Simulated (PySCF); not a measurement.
# RuSCl: doublet, from a linear start

The task is one start of a wider search on RuSCl: the doublet, from a linear start. It is relaxed, tested by its Hessian and followed downhill if it is a saddle.

The runs use PySCF 2.14.0; B3LYP, basis Ru def2-SVP with ECP28, S def2-SVP, Cl def2-SVP, scalar-relativistic core potentials, no spin–orbit coupling, density fitting.

### 1 Starting geometry

3 atoms, charge 0, spin multiplicity 2.

Bond lengths: Ru1–S2 2.080 Å, Ru1–Cl3 2.240 Å. Angles: S2–Ru1–Cl3 180.0°.

```xyz
3
charge 0 multiplicity 2
Ru    0.0000    0.0000   -0.0701
S     0.0000    0.0000   -2.1501
Cl    0.0000    0.0000    2.1699
```

### 2 Linear start, doublet: relaxation

One driver script runs all steps and calls PySCF; scf.py shows how it sets up the SCF of each step. The optimiser is the driver's own. Before each start the driver seeks the lowest SCF state from one or more starting densities and follows internal instabilities, so scf.py alone need not reach the same state.

The program finds C∞v symmetry in the start, which this walk keeps. Threshold on the gradient: 0.0003 Eh/bohr, with a further test on the energy change.

Input file scf.py:

```python
from pyscf import gto, scf, dft
mol = gto.M(atom='''
Ru     0.000000     0.000000    -0.070054
S      0.000000     0.000000    -2.150054
Cl     0.000000     0.000000     2.169946''',
    basis={'Ru': 'def2-SVP', 'S': 'def2-SVP', 'Cl': 'def2-SVP'},
    ecp={'Ru': 'def2-SVP'},
    charge=0, spin=1)
mf = dft.UKS(mol, xc='B3LYP')
mf.grids.atom_grid = (50, 194)
aux = {'Ru': 'def2-universal-JKFIT', 'S': 'def2-universal-JKFIT', 'Cl': 'def2-universal-JKFIT'}
mf = mf.density_fit(auxbasis=aux)
mf.kernel()
```

Steps of the walk:

```
step  energy (Eh)  change (kJ/mol)  largest symmetric gradient (Eh/bohr)
   0  -953.062720             0.00                               0.00895
   1  -953.062966            -0.64                               0.00235
   2  -953.062984            -0.69                               0.00012
   3  -953.062984            -0.69                               0.00001
```

The walk took 3.7 s on 4 threads, shared host.

After 3 steps and 0.7 kJ/mol it ends at C∞v: Ru–Cl 2.271 Å, Ru–S 2.086 Å; Cl–Ru–S 180.0°.

### 3 Vibrations and properties at this point

The point is checked on the finer grid, and tightened if its gradient asks for it. The Hessian and the dipole derivatives come from central differences of analytic gradients, with steps of 0.01 bohr.

scf.py, as its differences from that of step 2:

```diff
@@ -3,3 +3,3 @@
-Ru     0.000000     0.000000    -0.070054
-S      0.000000     0.000000    -2.150054
-Cl     0.000000     0.000000     2.169946''',
+Ru     0.000000     0.000000    -0.075328
+S      0.000000    -0.000000    -2.161143
+Cl    -0.000000    -0.000000     2.195364''',
@@ -10 +10 @@
-mf.grids.atom_grid = (50, 194)
+mf.grids.atom_grid = (75, 302)
```

This SCF starts from the last density.

SCF at the final geometry:

```text
init E= -953.062998996247
[... the frontier-level lines of each cycle are left out ...]
cycle= 1 E= -953.062998994747  delta_E= 1.5e-09  |g|= 6.17e-05  |ddm|= 8.97e-05
cycle= 2 E= -953.062998955764  delta_E= 3.9e-08  |g|= 0.000279  |ddm|= 0.000292
cycle= 3 E= -953.062998996253  delta_E= -4.05e-08  |g|= 3.33e-05  |ddm|= 0.000253
cycle= 4 E= -953.062998997093  delta_E= -8.4e-10  |g|= 4.46e-06  |ddm|= 4.32e-05
cycle= 5 E= -953.062998997752  delta_E= -6.6e-10  |g|= 2.98e-06  |ddm|= 0.000153
cycle= 6 E= -953.062998997903  delta_E= -1.51e-10  |g|= 2.68e-06  |ddm|= 4.83e-05
cycle= 7 E= -953.062998998108  delta_E= -2.05e-10  |g|= 2.57e-06  |ddm|= 6.54e-05
cycle= 8 E= -953.062998998239  delta_E= -1.31e-10  |g|= 2.53e-06  |ddm|= 4.12e-05
cycle= 9 E= -953.062998998342  delta_E= -1.03e-10  |g|= 2.51e-06  |ddm|= 3.22e-05
cycle= 10 E= -953.062998998407  delta_E= -6.48e-11  |g|= 2.51e-06  |ddm|= 2.06e-05
Extra cycle  E= -953.062998998474  delta_E= -6.73e-11  |g|= 2.59e-06  |ddm|= 2.16e-05
converged SCF energy = -953.062998998474  <S^2> = 1.7048602  2S+1 = 2.7963263
```

The whole step took 24 s.

Geometry: C∞v; Ru–Cl 2.271 Å, Ru–S 2.086 Å; Cl–Ru–S 180.0°.

Modes, for the most abundant isotopes:

```json
{"ω (cm⁻¹)": "31i", "IR (km/mol)": "3.0"}
{"ω (cm⁻¹)": "31i", "IR (km/mol)": "3.0"}
{"ω (cm⁻¹)": "354", "IR (km/mol)": "26.3"}
{"ω (cm⁻¹)": "474", "IR (km/mol)": "54.6"}
```

2 modes are imaginary, the largest at 31i cm⁻¹: a saddle point, not a minimum.

The SCF density has lower symmetry than the nuclear frame, so the modes carry no labels; pairs that should be degenerate can split.

Constants and moments:

* Dipole moment: 1.10 D
* Highest occupied level: -7.02 eV
* Lowest empty level: -4.51 eV
* Rotational constants: 0.05294 cm⁻¹
* Zero-point energy (real modes): 4.9 kJ/mol
* Principal polarisabilities: 39.0, 39.0, 111.9 bohr³
* Atomisation energy without zero-point energy: 649 kJ/mol
* Principal traceless quadrupole moments about the centre of mass: -4.66, 2.33, 2.33 D Å
* Spin squared ⟨S²⟩: 1.705

Populations by atom (charges in e):

```csv
atom,Mulliken,Löwdin,polar tensor,spin (Mulliken),Mayer order to Ru1
Ru1,0.20,-0.47,0.83,1.52,–
S2,0.00,0.36,-0.26,-0.48,2.37
Cl3,-0.19,0.11,-0.56,-0.03,1.18
```

Outer orbital energies (eV). α occupied: -10.03, -10.03, -8.93, -8.48, -8.48, -7.98, -7.98, -7.24; empty: -4.51, -4.51, 0.11, 0.11. β occupied: -11.26, -9.99, -9.99, -8.80, -8.76, -8.76, -7.02, -7.02; empty: -4.51, -4.13, -4.13, 0.34.

Mulliken populations on Ru1 (outside its core potential): s 2.58, p 6.41, d 6.81, f 0.01.

### 4 Leaving the saddle point

The start is the last point, displaced along its most imaginary mode.

The program finds Cs symmetry in the start, which this walk keeps. Threshold on the gradient: 0.0003 Eh/bohr, with a further test on the energy change.

scf.py, as its differences from that of step 3:

```diff
@@ -3,3 +3,3 @@
-Ru     0.000000     0.000000    -0.075328
-S      0.000000    -0.000000    -2.161143
-Cl    -0.000000    -0.000000     2.195364''',
+Ru     0.086111     0.123415    -0.075121
+S     -0.143053    -0.205026    -2.161341
+Cl    -0.120145    -0.172193     2.195029''',
@@ -10 +10 @@
-mf.grids.atom_grid = (75, 302)
+mf.grids.atom_grid = (50, 194)
```

The optimiser's trace:

```
step  energy (Eh)  change (kJ/mol)  largest symmetric gradient (Eh/bohr)
   0  -953.062383             0.00                               0.01530
   1  -953.063301            -2.41                               0.00598
   2  -953.063706            -3.47                               0.00205
   3  -953.063789            -3.69                               0.00206
   4  -953.063878            -3.92                               0.00212
   5  -953.063974            -4.18                               0.00217
   6  -953.064077            -4.45                               0.00221
   7  -953.064188            -4.74                               0.00223
   8  -953.064306            -5.05                               0.00225
   9  -953.064430            -5.37                               0.00226
  10  -953.064561            -5.72                               0.00225
  11  -953.064697            -6.07                               0.00224
  12  -953.064837            -6.44                               0.00221
  13  -953.064980            -6.82                               0.00214
  14  -953.065120            -7.19                               0.00204
  15  -953.065609            -8.47                               0.00189
  16  -953.065618            -8.49                               0.00376
  17  -953.065731            -8.79                               0.00076
  18  -953.065736            -8.80                               0.00023
  19  -953.065737            -8.80                               0.00003
```

The walk took 45 s.

End point (Cs, 19 steps, 8.8 kJ/mol gained): Ru–Cl 2.240 Å, Ru–S 2.073 Å; Cl–Ru–S 130.8°.

### 5 Frequencies

As before: finer grid, then central differences.

scf.py, as its differences from that of step 4:

```diff
@@ -3,3 +3,3 @@
-Ru     0.086111     0.123415    -0.075121
-S     -0.143053    -0.205026    -2.161341
-Cl    -0.120145    -0.172193     2.195029''',
+Ru     0.202895     0.290791    -0.075949
+S     -0.323792    -0.464064    -1.933360
+Cl    -0.294846    -0.422578     1.988691''',
@@ -10 +10 @@
-mf.grids.atom_grid = (50, 194)
+mf.grids.atom_grid = (75, 302)
```

SCF at the final geometry:

```text
init E= -953.065684307091
[... the frontier-level lines of each cycle are left out ...]
cycle= 1 E= -953.065684309202  delta_E= -2.11e-09  |g|= 2.24e-05  |ddm|= 0.000128
cycle= 2 E= -953.065684308715  delta_E= 4.86e-10  |g|= 7.6e-05  |ddm|= 0.000146
cycle= 3 E= -953.065684312063  delta_E= -3.35e-09  |g|= 1.56e-05  |ddm|= 7.05e-05
cycle= 4 E= -953.065684312787  delta_E= -7.24e-10  |g|= 1.42e-05  |ddm|= 3.87e-05
cycle= 5 E= -953.065684276734  delta_E= 3.61e-08  |g|= 1.28e-05  |ddm|= 0.00216
cycle= 6 E= -953.065684265968  delta_E= 1.08e-08  |g|= 1.23e-05  |ddm|= 0.000756
cycle= 7 E= -953.06568426027  delta_E= 5.7e-09  |g|= 1.2e-05  |ddm|= 0.000456
cycle= 8 E= -953.065684250907  delta_E= 9.36e-09  |g|= 1.08e-05  |ddm|= 0.00113
cycle= 9 E= -953.065684247802  delta_E= 3.1e-09  |g|= 1.03e-05  |ddm|= 0.000555
cycle= 10 E= -953.065684246246  delta_E= 1.56e-09  |g|= 6.97e-06  |ddm|= 0.00144
cycle= 11 E= -953.065684247258  delta_E= -1.01e-09  |g|= 4.67e-06  |ddm|= 0.00109
cycle= 12 E= -953.065684247975  delta_E= -7.16e-10  |g|= 2.85e-06  |ddm|= 0.000641
cycle= 13 E= -953.065684248174  delta_E= -1.99e-10  |g|= 2.76e-06  |ddm|= 0.000316
cycle= 14 E= -953.065684248257  delta_E= -8.28e-11  |g|= 2.32e-06  |ddm|= 8.17e-05
Extra cycle  E= -953.065684248258  delta_E= -1.59e-12  |g|= 7.85e-06  |ddm|= 1.74e-05
converged SCF energy = -953.065684248258  <S^2> = 1.6876712  2S+1 = 2.7840052
```

The whole step took 24 s.

Geometry: Cs; Ru–Cl 2.240 Å, Ru–S 2.073 Å; Cl–Ru–S 130.8°.

Modes, for the most abundant isotopes:

```
symmetry  ω (cm⁻¹)  IR (km/mol)
      a'        63          3.1
      a'       366         30.9
      a'       490         45.8
```

No imaginary mode, so this is a minimum.

Constants and moments:

```
Dipole moment                                                   : 1.69 D
Highest occupied level                                          : -6.51 eV
Lowest empty level                                              : -4.36 eV
Rotational constants                                            : 0.5223, 0.06523, 0.05798 cm⁻¹
Zero-point energy                                               : 5.5 kJ/mol
Principal polarisabilities                                      : 44.0, 48.9, 96.1 bohr³
Atomisation energy without zero-point energy                    : 656 kJ/mol
Principal traceless quadrupole moments about the centre of mass : -2.94, 0.34, 2.60 D Å
Entropy at 298.15 K and 1 bar (electronic part: spin only)      : 313.9 J/(mol K)
Heat capacity Cp at 298.15 K                                    : 53.3 J/(mol K)
Enthalpy at 298.15 K above 0 K                                  : 13.55 kJ/mol
Rotational symmetry number                                      : 1
Spin squared ⟨S²⟩                                               : 1.688
```

Populations by atom (charges in e):

```json
{"atom": "Ru1", "Mulliken": "0.21", "Löwdin": "-0.50", "polar tensor": "0.85", "spin (Mulliken)": "1.31", "Mayer order to Ru1": "–"}
{"atom": "S2", "Mulliken": "-0.02", "Löwdin": "0.36", "polar tensor": "-0.34", "spin (Mulliken)": "-0.36", "Mayer order to Ru1": "2.30"}
{"atom": "Cl3", "Mulliken": "-0.19", "Löwdin": "0.14", "polar tensor": "-0.51", "spin (Mulliken)": "0.05", "Mayer order to Ru1": "1.21"}
```

Outer orbital energies (eV). α occupied: -10.46, -9.95, -9.31, -8.72, -8.59, -7.81, -7.35, -6.90; empty: -4.10, -4.07, -1.25, 0.24. β occupied: -10.99, -10.22, -9.89, -9.13, -8.96, -8.42, -6.92, -6.51; empty: -4.36, -3.86, -3.77, -0.87.

Mulliken populations on Ru1 (outside its core potential): s 2.51, p 6.42, d 6.85, f 0.01.

### 6 All stationary points

| spin | group | bonds | imaginary modes (cm⁻¹) | ΔE (kJ/mol) | with zero-point energy |
| --- | --- | --- | --- | --- | --- |
| broken-symmetry (Ms = 1/2) | Cs | Ru–Cl 2.240 Å, Ru–S 2.073 Å | none | 0.0 | 0.0 |
| broken-symmetry (Ms = 1/2) | C∞v (density of lower symmetry) | Ru–Cl 2.271 Å, Ru–S 2.086 Å | 31i, 31i | 7.1 | – |

### 7 What came out

| quantity | value |
| --- | --- |
| minimum | broken-symmetry (Ms = 1/2), Cs |
| geometry | Ru–Cl 2.240 Å, Ru–S 2.073 Å; Cl–Ru–S 130.8° |
| wavenumbers (cm⁻¹) | 63 (a'), 366 (a'), 490 (a') |
| dipole moment | 1.69 D |
| highest occupied, lowest empty level (either spin) | -6.51, -4.36 eV |
| polar-tensor charge of Ru1 | +0.85 e |
| zero-point energy | 5.5 kJ/mol |
| entropy at 298.15 K | 313.9 J/(mol K) |
| atomisation energy (no zero-point energy) | 656 kJ/mol |
| ⟨S²⟩ | 1.688 |

What this shows: From C∞v at the start the molecule goes to a Cs minimum, after a stop at a second-order saddle point 7.1 kJ/mol higher, from which it was pushed off along an imaginary mode. The determinant is spin-contaminated (⟨S²⟩ = 1.69 against 0.75), so it is no pure spin state. In the infrared the band at 490 cm⁻¹ (a', stretch) leads. Other starts or spin states, not run here, may lie lower. The determinant is spin-contaminated (⟨S²⟩ = 1.69, pure value 0.75). Modes under about 90 cm⁻¹ are uncertain by tens of cm⁻¹. One determinant may miss the lowest occupation of an open d or f shell.

The search up to here took 1.7 min on 4 threads, shared host.
